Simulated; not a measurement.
# TiGe2Se3: one candidate of a structure search, part 2 of 4

Where does this trial cell of TiGe2Se3 go when cell and atoms are let free?

DFT PBE, scalar-relativistic, plane waves, PAW. Earlier steps stand in the parts before.

### 4 Another rough relaxation

The end of the coarse run is made exact in the group found at a tolerance of 0.06 Å and reduced to its primitive cell.

input.yaml

```yaml
crystal:
  lattice:
    - [4.9713484787, 0.0, 0.0]
    - [-2.4856742393, 4.3053140736, 0.0]
    - [0.0, 0.0, 5.6771450709]
  atoms:
    - { symbol: Ti, position: [0.0, 0.0, 0.0], spin: 0.89 }
    - { symbol: Ge, position: [0.3333333333, 0.6666666667, 0.5] }
    - { symbol: Ge, position: [0.6666666667, 0.3333333333, 0.5] }
    - { symbol: Se, position: [0.3333333333, 0.6666666667, 0.0] }
    - { symbol: Se, position: [0.6666666667, 0.3333333333, 0.0] }
    - { symbol: Se, position: [0.0, 0.0, 0.5] }
basis:
  ecutwfc: 420
kpoints:
  mp_grid: { grid: [6, 6, 4] }
hamiltonian:
  xc: pbe
scf:
  occupations: { method: gaussian, width: 0.1 }
  lower_state_search: "off"
output:
  forces: true
  stress: true
  eigenvalues: true
  populations: true
magnetization:
  spin_polarized: true
relax:
  adjacent_minimum: "off"
  f_tol: 0.04
  max_steps: 70
  cell: { stress_tol: 0.4 }
```

Started as:

```console
> dft run input.yaml --threads 1 --pin off --max-ram 2560MiB --backend cpu --events-out ev --progress --plain --runs-dir out
```

Output:

```text
Warning: RAYON_NUM_THREADS=1 ignored (pool sized by the plan → 1); use --threads N
Engine: dft, aarch64-unknown-linux-gnu
Pseudopotentials: kind: paw
Pseudopotential: Ti, paw, valence charge 12, recommended cutoff 420 eV (normal), Ti.paw
Pseudopotential: Ge, paw, valence charge 14, recommended cutoff 420 eV (normal), Ge.paw
Pseudopotential: Se, paw, valence charge 16, recommended cutoff 420 eV (normal), Se.paw
Functional definition: PBE
  parameter kappa = 0.804
  parameter beta = 0.06672455060314922
  exchange = pbe_x(kappa = kappa, mu = beta*pi^2/3)
  correlation = pbe_c(beta = beta)
Crystal: 6 atoms, lattice volume = 121.509 Å³
Basis set: ecut = 420 eV, 2401 PW (Γ), exchange–correlation on 72×72×80 points (8 copies of the dense FFT grid, shifted against one another)
Bands: 54, of which v1, the nominal top of the filled ones, is band 44 counted from 1 (43 counted from 0)
Symmetry: 24 space group operations
Space group: P6/mmm (ITA 191), of the structure as read, at distance tolerance 5.0e-5 Å
Magnetic group: BNS 191.233 (UNI 1463), of the structure as read, at distance tolerance 5.0e-5 Å
k-points: 21 of 144
Non-local potential: Ti, projectors of the file, l = 0: 3, l = 1: 2, l = 2: 3, l = 3: 1
Non-local potential: Ge, projectors of the file, l = 0: 2, l = 1: 2, l = 2: 3, l = 3: 1
Non-local potential: Se, projectors of the file, l = 0: 2, l = 1: 2, l = 2: 3, l = 3: 1
PAW form: soft (Blöchl's): semilocal exchange-correlation on the pseudo side does not see the compensation charge
PAW one-centre angular grid: Ti, 590 points (default); XC on 64 Gauss nodes
PAW one-centre angular grid: Ge, 590 points (default); XC on 64 Gauss nodes
PAW one-centre angular grid: Se, 590 points (default); XC on 64 Gauss nodes
Initial density: superposition of atomic densities (chi_scale 0.1, normalization cell, long waves kept (reshape's long-wave potential 0.02 eV rms))
Starting moments: Σ|m| = 0.89 μB on 1 of 6 sites
Initial wavefunctions: pseudopotential atomic-orbital guess
Functional: x = pbe(κ = 0.804, μ = 0.2195149727645171), c = pbe(β = 0.06672455060314922)
SCF iter   1: F=—  HF=-27502.199611 eV  |F-HF|=—  |Δ(HF+E_count)|=         —  Δρ=9.02e-2 (↑9.02e-2 ↓6.97e-2)  dr2=7.19e1  dr2_m=1.54e-1  M=1.206 μB ∫|m|=1.509 μB  β_m=1.00  ethr=3.10e-3  ⟨swp⟩=5.2  Hψ=7724  notcnv=0  defer=9
preconditioner: auto → Kerker (q_TF=auto, 2.585 Å⁻¹)  [metal: Δε(μ)=0.022 eV  Ē_g=14.605 eV  σ=0.100 eV  W_gap=0.13  n_scr=28 (ndim 8)  ℏωp=23.8 eV  f_vac=0.000  D(μ)=3.20/eV (n_scr^D=20)]
spin=Collinear: Kerker preconditioning applied to the charge; magnetization (m = ρ↑ − ρ↓) channel mixes plain (no charge-response kernel on spin).
SCF iter   2: F=—  HF=-27499.411466 eV  |F-HF|=—  |Δ(HF+E_count)|=    2.79e0  Δρ=6.26e-2 (↑6.26e-2 ↓2.18e-2)  dr2=1.08e1  dr2_m=5.76e-1  M=0.144 μB ∫|m|=0.387 μB  β_m=0.30  ethr=3.10e-3  ⟨swp⟩=3.2  Hψ=5061  notcnv=0  defer=101
SCF iter   3: F=—  HF=-27498.237872 eV  |F-HF|=—  |Δ(HF+E_count)|=    1.17e0  Δρ=2.10e-2 (↑2.10e-2 ↓1.26e-2)  dr2=1.65e0  dr2_m=4.53e-2  M=0.750 μB ∫|m|=0.952 μB  β_m=0.30  ethr=3.10e-3  ⟨swp⟩=3.0  Hψ=4251  notcnv=0  defer=118
SCF iter   4: F=—  HF=-27500.551387 eV  |F-HF|=—  |Δ(HF+E_count)|=    2.31e0  Δρ=9.92e-2 (↑9.92e-2 ↓5.03e-2)  dr2=4.62e1  dr2_m=7.45e-1  M=1.770 μB ∫|m|=1.984 μB  β_m=1.00  ethr=1.87e-3  ⟨swp⟩=3.6  Hψ=4948  notcnv=0  defer=113
SCF iter   5: F=—  HF=-27497.770251 eV  |F-HF|=—  |Δ(HF+E_count)|=    2.78e0  Δρ=2.18e-2 (↑2.18e-2 ↓1.23e-2)  dr2=2.48e-1  dr2_m=3.15e-1  M=0.906 μB ∫|m|=1.228 μB  β_m=0.30  ethr=1.87e-3  ⟨swp⟩=3.0  Hψ=5019  notcnv=0  defer=116
SCF iter   6: F=—  HF=-27497.857162 eV  |F-HF|=—  |Δ(HF+E_count)|=   8.69e-2  Δρ=2.67e-2 (↑2.67e-2 ↓6.75e-3)  dr2=1.09e0  dr2_m=2.96e-1  M=0.736 μB ∫|m|=0.983 μB  β_m=0.30  ethr=2.82e-4  ⟨swp⟩=2.1  Hψ=2703  notcnv=0  defer=108
SCF iter   7: F=—  HF=-27497.831720 eV  |F-HF|=—  |Δ(HF+E_count)|=   2.54e-2  Δρ=8.26e-3 (↑4.96e-3 ↓8.26e-3)  dr2=3.81e-1  dr2_m=1.23e-2  M=1.151 μB ∫|m|=1.406 μB  β_m=1.00  ethr=2.82e-4  ⟨swp⟩=2.1  Hψ=3583  notcnv=0  defer=108
SCF iter   8: F=—  HF=-27497.829657 eV  |F-HF|=—  |Δ(HF+E_count)|=   2.06e-3  Δρ=3.60e-3 (↑3.60e-3 ↓3.01e-3)  dr2=6.63e-3  dr2_m=1.12e-2  M=1.043 μB ∫|m|=1.277 μB  β_m=0.30  ethr=2.82e-4  ⟨swp⟩=2.0  Hψ=2674  notcnv=0  defer=112
SCF iter   9: F=—  HF=-27497.832267 eV  |F-HF|=—  |Δ(HF+E_count)|=   2.61e-3  Δρ=4.10e-3 (↑4.10e-3 ↓2.12e-3)  dr2=9.72e-3  dr2_m=1.02e-2  M=1.007 μB ∫|m|=1.240 μB  β_m=0.30  ethr=7.54e-6  ⟨swp⟩=1.4  Hψ=2334  notcnv=0  defer=112
Mixer restart at iter 9: flushing history
spin-set hold released at iteration 9 (site moments contracting): the magnetisation degrees of freedom join the quasi-Newton model from the next iteration; the mixer history was flushed
SCF iter  10: F=—  HF=-27497.833073 eV  |F-HF|=—  |Δ(HF+E_count)|=   8.07e-4  Δρ=2.00e-3 (↑1.28e-3 ↓2.00e-3)  dr2=6.84e-3  dr2_m=2.69e-3  M=1.038 μB ∫|m|=1.264 μB  β_m=0.37  ethr=7.54e-6  ⟨swp⟩=2.0  Hψ=3884  notcnv=0  defer=112
SCF iter  11: F=—  HF=-27497.833764 eV  |F-HF|=—  |Δ(HF+E_count)|=   6.90e-4  Δρ=2.35e-3 (↑2.35e-3 ↓1.31e-3)  dr2=2.66e-3  dr2_m=3.61e-3  M=1.005 μB ∫|m|=1.225 μB  β_m=0.28  ethr=7.54e-6  ⟨swp⟩=1.3  Hψ=2171  notcnv=0  defer=112
SCF iter  12: F=—  HF=-27497.834434 eV  |F-HF|=—  |Δ(HF+E_count)|=   6.70e-4  Δρ=1.42e-3 (↑1.42e-3 ↓9.17e-4)  dr2=9.42e-4  dr2_m=1.48e-3  M=1.000 μB ∫|m|=1.214 μB  β_m=0.68  ethr=3.02e-6  ⟨swp⟩=1.8  Hψ=2625  notcnv=0  defer=112
SCF iter  13: F=—  HF=-27497.835082 eV  |F-HF|=—  |Δ(HF+E_count)|=   6.48e-4  Δρ=3.34e-4 (↑3.34e-4 ↓1.26e-4)  dr2=2.85e-4  dr2_m=3.26e-5  M=0.975 μB ∫|m|=1.172 μB  β_m=0.71  ethr=1.07e-6  ⟨swp⟩=2.0  Hψ=4019  notcnv=0  defer=112
SCF iter  14: F=—  HF=-27497.835080 eV  |F-HF|=—  |Δ(HF+E_count)|=   2.49e-6  Δρ=5.29e-5 (↑5.29e-5 ↓5.28e-5)  dr2=1.34e-5  dr2_m=8.69e-7  M=0.975 μB ∫|m|=1.170 μB  β_m=0.85  ethr=3.24e-7  ⟨swp⟩=2.0  Hψ=2774  notcnv=0  defer=112
SCF iter  15: F=—  HF=-27497.835058 eV  |F-HF|=—  |Δ(HF+E_count)|=   2.15e-5  Δρ=1.55e-5 (↑1.55e-5 ↓1.43e-5)  dr2=1.15e-6  dr2_m=5.86e-8  M=0.974 μB ∫|m|=1.168 μB  β_m=0.93  ethr=1.53e-8  ⟨swp⟩=2.0  Hψ=3257  notcnv=0  defer=110
SCF iter  16: F=—  HF=-27497.835058 eV  |F-HF|=—  |Δ(HF+E_count)|=   1.15e-7  Δρ=9.88e-6 (↑9.88e-6 ↓9.28e-6)  dr2=8.09e-7  dr2_m=4.79e-9  M=0.974 μB ∫|m|=1.168 μB  β_m=0.79  ethr=1.30e-9  ⟨swp⟩=2.0  Hψ=3992  notcnv=0  defer=110
SCF iter  17: F=—  HF=-27497.835058 eV  |F-HF|=—  |Δ(HF+E_count)|=   1.33e-7  Δρ=4.22e-6 (↑4.22e-6 ↓4.10e-6)  dr2=1.34e-7  dr2_m=2.63e-9  M=0.975 μB ∫|m|=1.168 μB  β_m=0.89  ethr=9.19e-10  ⟨swp⟩=2.0  Hψ=3549  notcnv=0  defer=110
iter 18 did not close the SCF: its close was put off for a magnetic moment that had not settled (scf_convergence_deferred on its scf_iter line)
SCF iter  18: F=-27497.835058 eV  HF=-27497.835058 eV  |F-HF|=4.13e-8  |Δ(HF+E_count)|=   1.95e-8  Δρ=3.59e-6 (↑3.59e-6 ↓1.00e-6)  dr2=4.76e-8  dr2_m=2.55e-9  M=0.975 μB ∫|m|=1.168 μB  β_m=0.95  ethr=1.14e-10  ⟨swp⟩=8.3  Hψ=7966  notcnv=0
iter 19 did not close the SCF: its close was put off until two iterations running show no level that it waits for move by more than its bar (scf_convergence_deferred on its scf_iter line)
SCF iter  19: F=-27497.835058 eV  HF=-27497.835058 eV  |F-HF|=1.28e-8  |Δ(HF+E_count)|=  8.37e-10  Δρ=1.85e-6 (↑1.85e-6 ↓5.27e-7)  dr2=1.40e-8  dr2_m=6.41e-10  M=0.975 μB ∫|m|=1.168 μB  β_m=0.97  ethr=5.40e-11  ⟨swp⟩=2.0  Hψ=4814  notcnv=0
SCF iter  20: F=-27497.835058 eV  HF=-27497.835058 eV  |F-HF|=1.11e-9  |Δ(HF+E_count)|=  5.46e-10  Δρ=5.89e-7 (↑5.89e-7 ↓1.64e-7)  dr2=1.16e-9  dr2_m=6.06e-11  M=0.975 μB ∫|m|=1.168 μB  ethr=1.59e-11  ⟨swp⟩=1.7  Hψ=4900  notcnv=0
SCF 1 converged in 20 iterations: F = -27497.835058 eV  dr2 = 1.16e-9
relax step   1: F+E_penalty+E_count = -27497.83505823 eV  Δ(F+E_penalty+E_count) = +0.000e0 eV  max|allowed force component| = 1.210e-16 eV/Å  Δτ_max = 0.0000 Å  P = -0.424 GPa  Ω = 121.509 Å³  (20 SCF iters, dr2 threshold 1.00e-7 eV, accepted)
[... 21 lines left out ...]
relax step   2: F+E_penalty+E_count = -27498.03128306 eV  Δ(F+E_penalty+E_count) = -1.962e-1 eV  max|allowed force component| = 7.324e-17 eV/Å  Δτ_max = 0.0000 Å  P = +0.617 GPa  Ω = 119.312 Å³  energy of the carried Pulay correction = +2.404e-4 eV  (11 SCF iters, dr2 threshold 6.00e-7 eV, accepted)
[... 18 lines left out ...]
relax step   3: F+E_penalty+E_count = -27497.94849940 eV  Δ(F+E_penalty+E_count) = +8.278e-2 eV  max|allowed force component| = 1.149e-16 eV/Å  Δτ_max = 0.0000 Å  P = -1.658 GPa  Ω = 124.261 Å³  energy of the carried Pulay correction = -3.041e-4 eV  (11 SCF iters, dr2 threshold 6.00e-7 eV, rejected (line search))
[... 19 lines left out ...]
relax step   4: F+E_penalty+E_count = -27498.04854232 eV  Δ(F+E_penalty+E_count) = -1.726e-2 eV  max|allowed force component| = 1.002e-16 eV/Å  Δτ_max = 0.0000 Å  P = -0.123 GPa  Ω = 120.556 Å³  energy of the carried Pulay correction = +1.012e-4 eV  (12 SCF iters, accepted)
[... 12 lines left out ...]
relax step   5: F+E_penalty+E_count = -27498.04840109 eV  Δ(F+E_penalty+E_count) = +1.412e-4 eV  max|allowed force component| = 7.093e-17 eV/Å  Δτ_max = 0.0000 Å  P = -0.118 GPa  Ω = 120.556 Å³  stress off target by 2.87e-1 GPa  SCF on the basis re-selected at this cell (its energy is not comparable with the rows above)  (6 SCF iters)
basis re-selected at this cell: Δ(F+E_penalty+E_count) = +1.412e-4 eV, ΔP = +0.005 GPa vs the last step (what re-selecting the basis moved, of the pressure what is left beyond the Pulay correction that the steps carried, after the strain that the cell walked since its last selection, with what the two solves' SCF thresholds leave and, on support functions, any second-order correction that the steps lacked; it is no measure of the basis error at this ecutwfc). The dense FFT grid was sized anew with the basis: this SCF ran on 36×36×36 points, the steps before it on 36×36×40, so part of this shift can come from that change (see relax.cell in the input reference). This SCF's stress stands 2.87e-1 GPa from its target on what of the cell is left free (relax.cell.stress_tol is 4.00e-1 GPa) and its largest allowed force component is 7.09e-17 eV/Å (relax.f_tol is 4.00e-2 eV/Å): within both
SCF converged after 6 iterations
Magnetization: 0.5865 μB (44.2932 up, 43.7068 down)
Absolute magnetization: 1.0457 μB (∫|ρ↑−ρ↓|, with the PAW one-centre terms)
Spin contamination: 0.0793 ħ² per cell (⟨S²⟩ above its minimum at these occupations)
Per-site moments (μB) at R_I (Å): [(0.6431318847487009, 1.1012764973442262), (-0.011319994008586288, 1.1012764973442262), (-0.011319994008586264, 1.1012764973442262), (-0.050853836443864514, 1.1012764973442262), (-0.05085383644386449, 1.1012764973442262), (-0.06085161443761558, 1.1012764973442262)]
Free energy (F): -27498.048401 eV
Harris-Foulkes:  -27498.048401 eV  (|F-HF|=1.10e-9)
Internal energy: -27498.035780 eV  (E = F + TS)
E sigma→0 (E₀):  -27498.042091 eV
Entropy (-TS):   -0.012621 eV (-2.104 meV/atom)
Fermi energy:    11.221000 eV
--- Per-component energies (eV) ---
  E_band       = -1449.568881
  E_kinetic    = 845.232598
  E_local      = -11701.519472  (includes V_loc(G=0)·N_el)
  E_nonlocal   = -946.740206
  E_hartree    = 5512.113618
  E_xc         = -561.027599
  E_vxc        = -545.229627  (∫ρ·V_xc dr)
  E_paw        = -10813.541281  (= ΣΔE_a)
  E_vpaw       = -125.542745  (= ΣTr[D̂ρ^β])
  E_aug_tail   = -0.001091  (compensation charges beyond the density's cutoff)
  E_ewald      = -9832.552346
  E_smearing   = -0.012621  (= −TS)
  E_closure    = 0.000000  (closes the sum)
  Σ components = -27498.048401   (vs F -27498.048401, Δ=0.00e0)
--- Forces (eV/Å), atoms counted from 1 ---
  atom   1  Ti     0.00000000     0.00000000     0.00000000
  atom   2  Ge     0.00000000    -0.00000000    -0.00000000
  atom   3  Ge    -0.00000000     0.00000000     0.00000000
  atom   4  Se     0.00000000    -0.00000000    -0.00000000
  atom   5  Se    -0.00000000     0.00000000     0.00000000
  atom   6  Se     0.00000000     0.00000000     0.00000000
  max |Σ_I F_I| component: 1.85e-17 eV/Å
--- Stress (GPa, compression-positive) ---
       -0.286861      -0.000000      -0.000000
       -0.000000      -0.286861       0.000000
       -0.000000       0.000000       0.220924
  P = ⅓ Tr σ = -0.1176 GPa (-1.176 kbar)
--- Band table (eV; the first three rows and the last of 42) ---
  k-point 0 ↑: bands = ["-46.8042", "-37.2187", "-37.2187", "-37.1540", "-37.1540", "-37.1393", "-36.8168", "-36.8106", "-36.8025", "-36.8025", "-36.7998", "-36.7998", "-36.7786", "-36.7786", "-36.7730", "-36.7730", "-23.2134", "-22.9682", "-22.9682", "-13.7323", "-13.6922", "-13.6922", "-13.6888", "-13.6693", "-13.6693", "-13.6569", "-13.6569", "-13.6278", "-13.6278", "-3.9161", "-2.2827", "-0.7715", "3.1399", "4.7309", "6.0342", "6.0342", "6.2821", "6.8678", "6.8678", "7.7912", "8.6443", "9.8552", "9.8552", "10.2885", "10.2885", "10.7951", "10.7951", "11.7946", "12.8500", "12.8500", "13.9647", "16.1004", "16.1004", "17.1130"]
[... 3 lines left out ...]
--- Relaxed structure (4 steps of the walk, 3 accepted, 1 SCFs on fresh bases) ---
  F+E_penalty+E_count = -27498.04840109 eV   max|allowed force component| = 7.093e-17 eV/Å   (the final SCF, on the basis selected at the relaxed cell)
  cell:  # Å, volume = 120.5564 Å³
    - [5.105973453100942, -2.9649257310154466e-11, -3.866117143858025e-34]
    - [-2.552986726524794, 4.421902721449193, 1.3750326284777661e-34]
    - [-9.565835230672745e-34, -2.9433339171300756e-34, 5.3395224113659445]
  atoms:
    - { symbol: Ti, position: [-7.082835281161448e-34, 9.754450355592337e-35, 1.748483897506508e-35] }
    - { symbol: Ge, position: [0.3333333333333333, 0.6666666666666667, 0.5] }
    - { symbol: Ge, position: [0.6666666666666666, 0.33333333333333337, 0.5] }
    - { symbol: Se, position: [0.3333333333333333, 0.6666666666666667, -1.1034957953568444e-34] }
    - { symbol: Se, position: [0.6666666666666666, 0.33333333333333337, 7.057985315955744e-35] }
    - { symbol: Se, position: [6.2373622381959355e-34, -6.647937503398313e-35, 0.5] }
--- Löwdin populations: 6 sites ---
  site symbol       q [e]    m [muB]
     0     Ti     11.2364     0.8432
     1     Ge     13.9458    -0.0184
     2     Ge     13.9458    -0.0184
     3     Se     16.2202    -0.0723
     4     Se     16.2202    -0.0723
     5     Se     16.1378    -0.0919
  spilling = 0.003338 (of n_electrons = 88.000000)
```

Wall time 1.9 min (1 thread of Arm Neoverse V2, shared host); peak memory 0.56 GiB.

Step by step:

```
step  energy from step 1 (eV/cell)  largest force component (eV/Å)  pressure (GPa)  volume (Å³)
   1                        0.0000                          0.0000           -0.42       121.51
   2                       -0.1962                          0.0000            0.62       119.31
   3                       -0.1134                          0.0000           -1.66       124.26
   4                       -0.2135                          0.0000           -0.12       120.56
   5                       -0.2133                          0.0000           -0.12       120.56
```

Step 1 is the start. Step 5 repeats the geometry before it on a plane-wave basis chosen anew for that cell, so its energy need not be comparable with the rows above. Step 3 was tried and not accepted.

|  | before | after | change |
| --- | --- | --- | --- |
| a (Å) | 4.971 | 5.106 | +2.7 % |
| b (Å) | 4.971 | 5.106 | +2.7 % |
| c (Å) | 5.677 | 5.340 | -5.9 % |
| volume (Å³/atom) | 20.25 | 20.09 | -0.8 % |
| shortest distance (Å) | 2.839 | 2.670 | -5.9 % |
| space group (0.01 Å) | P6/mmm | P6/mmm | same |

Forces and stress were held to the start's 24 operations: a distortion of lower symmetry was not tested.

Per atom:

```csv
atom,moment in the atom's sphere (μB),Löwdin electrons
Ti1,0.64,11.24
Ge2,-0.01,13.95
Ge3,-0.01,13.95
Se4,-0.05,16.22
Se5,-0.05,16.22
Se6,-0.06,16.14
```

The Löwdin counts miss 0.29 of the 88 electrons, which the atomic orbitals do not span, so they are no charges.

(Part 2 of 4 ends here.)
